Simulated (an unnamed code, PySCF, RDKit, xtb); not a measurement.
**GeSiH5TeF: a search for the lowest isomer**

Task: start from the formula GeSiH5TeF, draw up candidate structures, narrow them down in stages, and characterise the one that lies lowest at 298.15 K.

Plan: many cheap relaxations first (GFN2-xTB), then density-functional screening, relaxation at PBE0-D3(BJ)/def2-SVP, vibrations and a final energy. The numbers are computed, not measured.

6 further runs of the same task are left out: 6 set aside as unsound or not needed.

## 1. Possible bonding patterns

All bonding patterns within simple valence rules are listed by program: one Lewis structure each, at most two rings and one unusual centre or charged pair. O–O, O–halogen and N–halogen bonds and N–N–N chains are not drawn. That gives 30 candidates.

c009 F[Te][GeH2][SiH3]; c105 F[SiH2][GeH2][TeH]; c154 F/[TeH]=[GeH]\[SiH3]; c173 F[Te@H](=[SiH2])=[GeH2]; c187 [F][GeH2][TeH]=[SiH2]; c193 F[Te](=[SiH2])[GeH3]; c194 F/[TeH]=[SiH]/[GeH3]; c222 [F][GeH2][Te][SiH3]; c259 [F]/[GeH]=[TeH]/[SiH3]; c305 [F][Ge@H-](=[SiH2])[TeH2+]; c362 F[Te][SiH2][GeH3]; c380 F/[SiH]=[TeH]\[GeH3]; c426 F[SiH2][Te][GeH3]; c504 F[Si@H-](=[GeH2])[TeH2+]; c516 [F][Ge-]([SiH3])[TeH2+]; c530 F[Te@H]([SiH3])#[GeH]; c548 F/[TeH]=[GeH]/[SiH3]; c605 F[Te@@H]1[SiH2][GeH2]1; c617 [F]/[GeH]=[TeH]\[SiH3]; c622 [F][GeH2][SiH-][TeH2+]; c684 F/[TeH]=[SiH]\[GeH3]; c689 [F][Ge@H]([SiH3])[TeH]; c690 F/[SiH]=[TeH]/[GeH3]; c705 F[SiH2][TeH]=[GeH2]; c710 F[Te]([SiH3])=[GeH2]; c733 F[Si@H]([GeH3])[TeH]; c749 F[Si-]([GeH3])[TeH2+]; c792 [F][GeH2][SiH2][TeH]; c816 F[SiH2][GeH-][TeH2+]; c856 F[Te@H](#[SiH])[GeH3].

Candidates are built by distance geometry, with a force field where one applies, in up to four conformers (letters a to d). 10 starts with atoms placed at random are added, to find patterns that the rules miss.

## 2. Search with GFN2-xTB

All 51 starts are relaxed the same way. One of them, c011 (atoms placed at random), in full:

File start.xyz:

```xyz
9
c011
F     -0.492030     1.688450    -0.525580
Ge    -0.600440    -0.317310    -0.234150
Si     1.707830     1.641170     0.852080
Te     1.857050    -0.783360    -0.236270
H      0.152080     0.845690    -0.581750
H      0.808370    -2.102180     0.188930
H     -0.681780     1.876880     0.237190
H     -0.948290    -1.242580    -1.686470
H      0.497600    -0.263570     1.144910
```

Launch:

```
xtb start.xyz --gfn 2 --opt
```

The log of the run, cut to the lines that bear on the results:

```text
* xtb version 6.7.1
[...]
          :  # basis functions                  39          :
[...]
          :  # electrons                        26          :
[...]
          :  Hamiltonian                  GFN2-xTB          :
[...]
          :  net charge                          0          :
          :  unpaired electrons                  0          :
[...]
   *** convergence criteria satisfied after 30 iterations ***
[...]
   *** GEOMETRY OPTIMIZATION CONVERGED AFTER 60 ITERATIONS ***
[...]
   *** convergence criteria satisfied after 3 iterations ***
[...]
         ::                     SUMMARY                     ::
         :::::::::::::::::::::::::::::::::::::::::::::::::::::
         :: total energy             -14.007083781256 Eh    ::
         :: gradient norm              0.000511029825 Eh/a0 ::
         :: HOMO-LUMO gap              2.161389087743 eV    ::
         ::.................................................::
         :: SCC energy               -14.038799563704 Eh    ::
         :: -> isotropic ES            0.008102625230 Eh    ::
         :: -> anisotropic ES         -0.001035069234 Eh    ::
         :: -> anisotropic XC         -0.015450497795 Eh    ::
         :: -> dispersion             -0.009604981820 Eh    ::
         :: repulsion energy           0.031715782448 Eh    ::
         :: add. restraining           0.000000000000 Eh    ::
         :: total charge              -0.000000000000 e     ::
         :::::::::::::::::::::::::::::::::::::::::::::::::::::
[...]
        13        2.0000           -0.3265705              -8.8864 (HOMO)
        14                         -0.2471409              -6.7250 (LUMO)
[...]
          | TOTAL ENERGY              -14.007083781256 Eh   |
          | GRADIENT NORM               0.000511029825 Eh/α |
          | HOMO-LUMO GAP               2.161389087743 eV   |
           -------------------------------------------------
[...]
```

## 3. What the search left

51 of the 51 relaxations converged; 3 ended on a minimum already found. 48 distinct structures remain, the lowest 22 here:

| label | start | SMILES after | spin | energy (kcal/mol) | note |
| --- | --- | --- | --- | --- | --- |
| c426a | drawn | F[SiH2][Te][GeH3] | singlet | 0.0 |  |
| c617a | drawn | [F][GeH][TeH][SiH3] ‡ | singlet | 2.1 |  |
| c259a | drawn | [F][GeH][TeH][SiH3] ‡ | singlet | 3.6 |  |
| c530a | drawn | [F][GeH][TeH][SiH3] ‡ | singlet | 3.7 | bonds changed |
| c105a | drawn | F[SiH2][GeH2][TeH] | singlet | 4.4 |  |
| c222a | drawn | [F][GeH2][Te][SiH3] | singlet | 4.8 |  |
| c105b | drawn | F[SiH2][GeH2][TeH] | singlet | 5.3 |  |
| c548a | drawn | [F][GeH][TeH][SiH3] ‡ | singlet | 6.2 | bonds changed |
| c705c | drawn | [F][SiH2][TeH][GeH2] ‡ | singlet | 7.7 |  |
| c705b | drawn | [F][SiH2][TeH][GeH2] ‡ | singlet | 9.3 |  |
| c689a | drawn | [F][Ge@H]([SiH3])[TeH] | singlet | 9.4 |  |
| c705a | drawn | [F][SiH2][TeH][GeH2] ‡ | singlet | 10.7 |  |
| c385 | random | [F][SiH2][TeH][GeH2] ‡ | singlet | 10.7 |  |
| c816a | drawn | [F][SiH2][GeH][TeH2] ‡ | singlet | 12.5 |  |
| c816b | drawn | [F][SiH2][GeH][TeH2] ‡ | singlet | 16.1 |  |
| c733a | drawn | F[Si@H]([GeH3])[TeH] | singlet | 17.5 |  |
| c516a | drawn | [F][Ge]([SiH3])[TeH2] ‡ | singlet | 18.6 |  |
| c792b | drawn | [F][GeH2][SiH2][TeH] | singlet | 22.2 |  |
| c792a | drawn | [F][GeH2][SiH2][TeH] | singlet | 22.3 |  |
| c507 | random | [F][GeH][SiH2][TeH2] ‡ | singlet | 24.0 |  |
| c710b | drawn | [F][Te]([SiH3])[GeH2] ‡ | singlet | 26.3 |  |
| c710c | drawn | [F][Te]([SiH3])[GeH2] ‡ | singlet | 27.1 |  |

‡ marks the bonded skeleton alone, with all bonds drawn single: no Lewis structure was assigned that passes a check against the bond lengths.

## 4. Single points on the low minima

A choice of the minima (the low ones first, few conformers of a pattern, up to a cap) and the lowest that fell apart get a single point at r2SCAN-D4/def2-SVP on the tight-binding geometry, and one at HF/STO-3G for comparison. The lowest singlets are also tried as triplets at the same geometry (label ending in t). Within 30 kcal/mol but not screened, among others: c705a, c385, c792a, c507, c710b, c710c. The first, c426a:

File input.yaml:

```yaml
basis:
  gaussian:
    orbitals: def2-SVP
crystal:
  periodic: [false, false, false]
  atoms:
    - {symbol: F, position_ang: [-0.002557, 2.081780, 2.745473]}
    - {symbol: Ge, position_ang: [0.150352, -0.765415, 0.161862]}
    - {symbol: Si, position_ang: [0.614941, 2.596320, 1.349996]}
    - {symbol: Te, position_ang: [2.074220, 0.831235, 0.369997]}
    - {symbol: H, position_ang: [1.436975, 3.732694, 1.706466]}
    - {symbol: H, position_ang: [-0.568581, 2.916594, 0.572294]}
    - {symbol: H, position_ang: [-0.986736, -0.252054, -0.676051]}
    - {symbol: H, position_ang: [0.608176, -2.024751, -0.508073]}
    - {symbol: H, position_ang: [-0.471705, -1.194468, 1.456861]}
hamiltonian:
  xc: r2scan
  dispersion: d4
scf:
  lower_state_search: off
output:
  orbitals: {seedname: orbitals}
```

Launch:

```
dft run input.yaml --threads 2 --pin off --max-ram 4350MiB --events-out events.jsonl --progress --plain --runs-dir runs
```

The log of the run, cut to the lines that bear on the results:

```text
Warning: RAYON_NUM_THREADS=2 ignored (pool sized by the plan → 2); use --threads N
Functional definition: r2SCAN
  name "r2SCAN"
[...]
1305 factors; their error is unknown
[...]
mean field -74478.64081971 eV, -2737.0395666882 hartree, gradient 9.0e-6 eV, S^2 0.000000; 0 other end points of the search recorded, 0 dependent functions left out
reference -74478.64083020 eV, -2737.0395670739 hartree; 42, 42 occupied and 73, 73 virtual orbitals, 1305 factors
Total energy: -74478.69723171 eV, -2737.0416397912 hartree
Checks for a lower state left out: stability, starts, cluster_reference, orbital_swaps, neighbouring_geometries, increment
```

Wall time 1.2 s (2 threads of Intel Xeon 6975P-C (Granite Rapids), shared host).

Relative energies in kcal/mol, each column from its lowest structure that stays in one piece:

```csv
label,SMILES,spin,GFN2-xTB,HF/STO-3G,r2SCAN-D4/def2-SVP
c426a,F[SiH2][Te][GeH3],singlet,0.0,0.0,0.0
c105b,F[SiH2][GeH2][TeH],singlet,5.3,14.8,12.1
c105a,F[SiH2][GeH2][TeH],singlet,4.4,16.6,12.2
c733a,F[Si@H]([GeH3])[TeH],singlet,17.5,15.9,13.1
c222a,[F][GeH2][Te][SiH3],singlet,4.8,12.9,13.6
c689a,[F][Ge@H]([SiH3])[TeH],singlet,9.4,31.1,25.4
c792b,[F][GeH2][SiH2][TeH],singlet,22.2,31.2,27.6
c705c,[F][SiH2][TeH][GeH2] ‡,singlet,7.7,91.4,39.1
c705b,[F][SiH2][TeH][GeH2] ‡,singlet,9.3,91.0,39.7
c617a,[F][GeH][TeH][SiH3] ‡,singlet,2.1,92.7,41.3
c259a,[F][GeH][TeH][SiH3] ‡,singlet,3.6,90.9,44.5
c530a,[F][GeH][TeH][SiH3] ‡,singlet,3.7,92.1,45.2
c548a,[F][GeH][TeH][SiH3] ‡,singlet,6.2,89.7,46.8
c193a,[F][GeH3].[SiH2]=[Te],singlet,36.1,81.1,47.0
c816a,[F][SiH2][GeH][TeH2] ‡,singlet,12.5,110.5,47.0
c816b,[F][SiH2][GeH][TeH2] ‡,singlet,16.1,107.6,48.2
c516a,[F][Ge]([SiH3])[TeH2] ‡,singlet,18.6,108.5,55.4
c426at,F[SiH2][Te][GeH3],triplet,–,–,97.1
c105bt,F[SiH2][GeH2][TeH],triplet,–,–,101.5
```

‡ marks the bonded skeleton alone, with all bonds drawn single: no Lewis structure was assigned that passes a check against the bond lengths.

Measured from c426a, GFN2-xTB misplaces c530a by 42 kcal/mol against r2SCAN-D4/def2-SVP, so minima dropped on its energies alone could hide the lowest isomer.

## 5. Patterns that tight binding lost

Some ordinary bonding patterns rearranged or fell apart under GFN2-xTB. Their starts are relaxed at r2SCAN-D4/def2-SVP instead (label ending in r). The first, c193ar:

File input.yaml:

```yaml
crystal:
  periodic: [false, false, false]
  atoms:
    - {symbol: F, position_ang: [-1.154105, 3.584413, 1.088228]}
    - {symbol: Ge, position_ang: [1.261315, 1.644220, 1.925303]}
    - {symbol: Si, position_ang: [-1.430023, 0.727889, 0.127295]}
    - {symbol: Te, position_ang: [-0.020149, 2.477981, -0.133988]}
    - {symbol: H, position_ang: [-2.936799, 1.016958, 0.129516]}
    - {symbol: H, position_ang: [-0.922840, -0.588026, 0.423144]}
    - {symbol: H, position_ang: [2.322003, 2.678861, 2.343025]}
    - {symbol: H, position_ang: [0.350292, 1.325556, 3.090399]}
    - {symbol: H, position_ang: [2.072532, 0.364261, 1.548311]}
basis:
  gaussian: {orbitals: def2-SVP}
relax: {f_tol: 0.01}
output: {orbitals: {seedname: orbitals}}
hamiltonian: {xc: {name: r2SCAN}, dispersion: d4}
scf: {lower_state_search: "off"}
```

Launch:

```
dft run input.yaml --threads 2 --pin off --max-ram 4350MiB --events-out events.jsonl --progress --plain --runs-dir runs
```

The log of the run, cut to the lines that bear on the results:

```text
Warning: RAYON_NUM_THREADS=2 ignored (pool sized by the plan → 2); use --threads N
[...]
[... 2 set-up lines as earlier in the session ...]
[...]
1305 factors; their error is unknown
[...]
mean field -74473.64710429 eV, -2736.8560510317 hartree, gradient 2.7e-6 eV, S^2 0.000000; 0 other end points of the search recorded, 0 dependent functions left out
[...]
reference -74473.64711476 eV, -2736.8560514162 hartree; 42, 42 occupied and 73, 73 virtual orbitals, 1305 factors
[...]
Atom 5 at    -1.443300    -0.465150     1.034917 Å, force     0.002123     0.002652    -0.002635 eV/Å
Atom 6 at     2.312456     2.817342     2.092968 Å, force     0.001417     0.000005    -0.000399 eV/Å
Atom 7 at     0.503625     1.407912     3.166623 Å, force     0.000042     0.001087     0.002121 eV/Å
Atom 8 at     1.998985     0.406857     1.376414 Å, force     0.001275     0.000711     0.000902 eV/Å
Dipole moment:     0.272585    -0.387064    -0.158068 e Å
Checks for a lower state left out: stability, starts, cluster_reference, orbital_swaps, neighbouring_geometries, increment
```

Run time: 23 s. Hardware: 2 threads of Intel Xeon 6975P-C (Granite Rapids), shared host.

Energies at r2SCAN-D4/def2-SVP after that relaxation, from the lowest structure of the screen (which was not relaxed at this level):

| label | SMILES | spin | energy (kcal/mol) |
| --- | --- | --- | --- |
| c193ar | F[Te](=[SiH2])[GeH3] | singlet | 74.4 |

## 6. Third filter: density-functional geometries

5 candidates are relaxed at PBE0-D3(BJ)/def2-SVP (chosen among the lowest in one piece). The first, c426a:

File input.yaml:

```yaml
crystal:
  periodic: [false, false, false]
  atoms:
    - {symbol: F, position_ang: [-0.002557, 2.081780, 2.745473]}
    - {symbol: Ge, position_ang: [0.150352, -0.765415, 0.161862]}
    - {symbol: Si, position_ang: [0.614941, 2.596320, 1.349996]}
    - {symbol: Te, position_ang: [2.074220, 0.831235, 0.369997]}
    - {symbol: H, position_ang: [1.436975, 3.732694, 1.706466]}
    - {symbol: H, position_ang: [-0.568581, 2.916594, 0.572294]}
    - {symbol: H, position_ang: [-0.986736, -0.252054, -0.676051]}
    - {symbol: H, position_ang: [0.608176, -2.024751, -0.508073]}
    - {symbol: H, position_ang: [-0.471705, -1.194468, 1.456861]}
basis:
  gaussian:
    orbitals: def2-SVP
total_charge: 0
hamiltonian:
  xc: pbe0
  dispersion: d3bj
scf:
  lower_state_search: off
relax:
  f_tol: 0.003
```

Launch:

```
dft run input.yaml --threads 2 --pin off --max-ram 4350MiB --events-out events.jsonl --progress --plain --runs-dir runs
```

The log of the run, cut to the lines that bear on the results:

```text
Warning: RAYON_NUM_THREADS=2 ignored (pool sized by the plan → 2); use --threads N
[...]
Functional definition: PBE0
  name "PBE0"
[...]
1298 factors; integrals over basis functions are off by at most 3.7e-4 eV
[...]
mean field -74464.96138704 eV, -2736.5368568102 hartree, gradient 2.3e-6 eV, S^2 0.000000; 0 other end points of the search recorded, 0 dependent functions left out
[...]
Atom 5 at    -0.365408     2.922890     0.231148 Å, force    -0.000370    -0.000471     0.000077 eV/Å
Atom 6 at    -1.083562     0.042032    -0.204140 Å, force     0.000010     0.000351     0.000070 eV/Å
Atom 7 at     0.496216    -1.833463    -0.821837 Å, force     0.000216    -0.000055     0.000123 eV/Å
Atom 8 at    -0.207861    -1.513207     1.580449 Å, force     0.000229     0.000175     0.000060 eV/Å
Dipole moment:    -0.029635    -0.027837    -0.229604 e Å
Checks for a lower state left out: stability, starts, cluster_reference, orbital_swaps, neighbouring_geometries, increment
```

Wall time 74 s (2 threads of Intel Xeon 6975P-C (Granite Rapids), shared host).

Energy change by step (eV): 0.0000, -0.1637, -0.1779, -0.1845, -0.1857, -0.1861, -0.1866, -0.1841, -0.1877, -0.1888, -0.1891, -0.1890, -0.1897, -0.1902, -0.1903, -0.1910, -0.1913, -0.1917, -0.1919, -0.1922, -0.1923, -0.1925, -0.1927, -0.1928, -0.1929, -0.1930, -0.1931, -0.1930, -0.1932, -0.1932.

After the run. Bond lengths: F1–Si3 1.628 Å, Ge2–Te4 2.574 Å, Si3–Te4 2.478 Å, Si3–H5 1.488 Å, Si3–H6 1.488 Å, Ge2–H7 1.538 Å, Ge2–H8 1.536 Å, Ge2–H9 1.535 Å. Some angles: F1–Si3–Te4 110.1°, Ge2–Te4–Si3 89.6°, F1–Si3–H5 109.0°, F1–Si3–H6 106.2°, Te4–Si3–H5 108.1°, Te4–Si3–H6 111.5°, Te4–Ge2–H7 108.1°, Te4–Ge2–H8 107.0°, Te4–Ge2–H9 110.0°, H5–Si3–H6 111.9°.

## 7. After refinement

```
label     spin  r2SCAN-D4/def2-SVP (kcal/mol)  PBE0-D3(BJ)/def2-SVP, relaxed (kcal/mol)  time
c426a  singlet                            0.0                                       0.0  74 s
c105a  singlet                           12.2                                      11.2  33 s
c733a  singlet                           13.1                                      11.3  37 s
c105b  singlet                           12.1                                      12.3  19 s
c222a  singlet                           13.6                                      13.9  88 s
```

c426a: Bond lengths: F1–Si3 1.628 Å, Ge2–Te4 2.574 Å, Si3–Te4 2.478 Å, Si3–H5 1.488 Å, Si3–H6 1.488 Å, Ge2–H7 1.538 Å, Ge2–H8 1.536 Å, Ge2–H9 1.535 Å. Some angles: F1–Si3–Te4 110.1°, Ge2–Te4–Si3 89.6°, F1–Si3–H5 109.0°, F1–Si3–H6 106.2°, Te4–Si3–H5 108.1°, Te4–Si3–H6 111.5°, Te4–Ge2–H7 108.1°, Te4–Ge2–H8 107.0°, Te4–Ge2–H9 110.0°, H5–Si3–H6 111.9°.

c105a: Bond lengths: F1–Si3 1.633 Å, Ge2–Si3 2.378 Å, Ge2–Te4 2.570 Å, Si3–H5 1.492 Å, Si3–H6 1.490 Å, Ge2–H7 1.541 Å, Ge2–H8 1.540 Å, Te4–H9 1.665 Å. Some angles: F1–Si3–Ge2 106.2°, Si3–Ge2–Te4 104.9°, F1–Si3–H5 107.7°, F1–Si3–H6 108.5°, Ge2–Si3–H5 113.6°, Ge2–Si3–H6 110.4°, Si3–Ge2–H7 113.2°, Si3–Ge2–H8 112.1°, Te4–Ge2–H7 111.2°, Te4–Ge2–H8 106.2°.

c733a: Bond lengths: F1–Si3 1.633 Å, Ge2–Si3 2.376 Å, Si3–Te4 2.489 Å, Si3–H5 1.491 Å, Ge2–H6 1.539 Å, Ge2–H7 1.538 Å, Ge2–H8 1.539 Å, Te4–H9 1.666 Å. Some angles: F1–Si3–Ge2 107.8°, F1–Si3–Te4 112.1°, Ge2–Si3–Te4 110.8°, F1–Si3–H5 107.4°, Ge2–Si3–H5 114.1°, Te4–Si3–H5 104.7°, Si3–Ge2–H6 111.2°, Si3–Ge2–H7 109.1°, Si3–Ge2–H8 108.8°, Si3–Te4–H9 91.4°.

c105b: Bond lengths: F1–Si3 1.630 Å, Ge2–Si3 2.379 Å, Ge2–Te4 2.576 Å, Si3–H5 1.491 Å, Si3–H6 1.490 Å, Ge2–H7 1.540 Å, Ge2–H8 1.540 Å, Te4–H9 1.665 Å. Some angles: F1–Si3–Ge2 108.9°, Si3–Ge2–Te4 105.4°, F1–Si3–H5 108.4°, F1–Si3–H6 108.4°, Ge2–Si3–H5 110.5°, Ge2–Si3–H6 110.5°, Si3–Ge2–H7 111.7°, Si3–Ge2–H8 111.7°, Te4–Ge2–H7 109.4°, Te4–Ge2–H8 109.4°.

## 8. Harmonic analysis of the finalists

The lowest few in one piece go on as finalists (c105b, c222a drop out). Harmonic vibrations at PBE0-D3(BJ)/def2-SVP test each finalist and give the zero-point energy and the thermal terms. The first, c426a:

File input.yaml:

```yaml
crystal:
  periodic: [false, false, false]
  atoms:
    - {symbol: F, position_ang: [-0.276107, 2.063315, 2.571061]}
    - {symbol: Ge, position_ang: [0.113338, -0.807237, 0.255518]}
    - {symbol: Si, position_ang: [0.607683, 2.562427, 1.297919]}
    - {symbol: Te, position_ang: [2.135003, 0.756760, 0.558902]}
    - {symbol: H, position_ang: [1.435782, 3.728418, 1.709806]}
    - {symbol: H, position_ang: [-0.365408, 2.922890, 0.231148]}
    - {symbol: H, position_ang: [-1.083562, 0.042032, -0.204140]}
    - {symbol: H, position_ang: [0.496216, -1.833463, -0.821837]}
    - {symbol: H, position_ang: [-0.207861, -1.513207, 1.580449]}
basis:
  gaussian:
    orbitals: def2-SVP
hamiltonian:
  xc: pbe0
  dispersion: d3bj
scf:
  lower_state_search: off
phonons: {}
```

Launch:

```
dft run input.yaml --threads 2 --pin off --max-ram 4350MiB --events-out events.jsonl --progress --plain --runs-dir runs
```

The log of the run, cut to the lines that bear on the results:

```text
Warning: RAYON_NUM_THREADS=2 ignored (pool sized by the plan → 2); use --threads N
[... 2 set-up lines as earlier in the session ...]
[...]
1303 factors; integrals over basis functions are off by at most 2.8e-4 eV
[...]
mean field -74465.15217619 eV, -2736.5438681820 hartree, gradient 2.3e-6 eV, S^2 0.000000; 0 other end points of the search recorded, 0 dependent functions left out
[...]
Atom 7 at     0.496216    -1.833463    -0.821837 Å, force     0.000244    -0.000002     0.000106 eV/Å
Atom 8 at    -0.207861    -1.513207     1.580449 Å, force     0.000189     0.000198     0.000077 eV/Å
Dipole moment:    -0.029635    -0.027836    -0.229601 e Å
Vibrations: 21.98 76.90 92.31 186.61 236.32 358.46 505.03 520.37 555.74 734.29 798.73 858.34 870.89 881.25 895.53 941.47 2159.33 2175.83 2179.83 2254.33 2269.78 cm⁻¹, zero-point energy 1.213391 eV
Checks for a lower state left out: stability, starts, cluster_reference, orbital_swaps, neighbouring_geometries, increment
```

It took 95 s on 2 threads of Intel Xeon 6975P-C (Granite Rapids), shared host.

## 9. Zero-point energy and free-energy terms

At 298.15 K and 1 atm, ideal gas, rigid rotor and harmonic oscillator:

```
label                SMILES     spin  point group  lowest mode (cm⁻¹)  zero-point (kcal/mol)  G − E (kcal/mol)
c426a     F[SiH2][Te][GeH3]  singlet           C1                  22                   28.0               4.9
c105a    F[SiH2][GeH2][TeH]  singlet           C1                  44                   27.1               4.5
c733a  F[Si@H]([GeH3])[TeH]  singlet           C1                  69                   26.8               4.2
```

Chiral structures get −RT ln 2 for their mirror image.

## 10. Last filter: a higher level

Single points at CCSD(T)/def2-SVP + MP2/def2-TZVPP - MP2/def2-SVP on the refined geometries decide the order.

c426a, CCSD(T)/def2-SVP:

Changes to input.yaml since step 8:

```diff
@@ -13,9 +13,3 @@
 basis:
-  gaussian:
-    orbitals: def2-SVP
-hamiltonian:
-  xc: pbe0
-  dispersion: d3bj
-scf:
-  lower_state_search: off
-phonons: {}
+  gaussian: {orbitals: def2-SVP}
+correlation: {method: ccsd_t, frozen_orbitals: {Si: 5, F: 1, Ge: 9, H: 0, Te: 4}}
```

Launch:

```
dft run input.yaml --threads 2 --pin off --max-ram 4350MiB --events-out events.jsonl --progress --plain --runs-dir runs
```

The log of the run, cut to the lines that bear on the results:

```text
Warning: RAYON_NUM_THREADS=2 ignored (pool sized by the plan → 2); use --threads N
Functional definition: HF
  name "HF"
[...]
1198 factors; integrals over basis functions are off by at most 1.4e-3 eV
[...]
mean field -74376.83172107 eV, -2733.2981513219 hartree, gradient 3.0e-6 eV, S^2 0.000000; 0 other end points of the search recorded, 0 dependent functions left out
19 core orbitals not correlated: weight in the atoms' cores, before any rotation towards them, 1.000 or more for the frozen orbitals, at most 0.000 for the correlated occupied ones
reference -74376.83172107 eV, -2733.2981513219 hartree; 23, 23 occupied and 73, 73 virtual orbitals, 1198 factors
second order -17.34494637 eV of doubles, -0.00000000 eV of singles
cycle   1  -17.67514722 eV  change   -3.3e-1 eV  update   1.1e-1
[...]
cycle   9  -18.31166742 eV  change   -2.2e-5 eV  update   2.3e-5
perturbative correction -0.45723035 eV, -0.0168029053 hartree
Total energy: -74395.60061883 eV, -2733.9878955928 hartree
```

It took 11 s on 2 threads of Intel Xeon 6975P-C (Granite Rapids), shared host; peak memory 0.61 GiB.

[end of part 1 of 2]
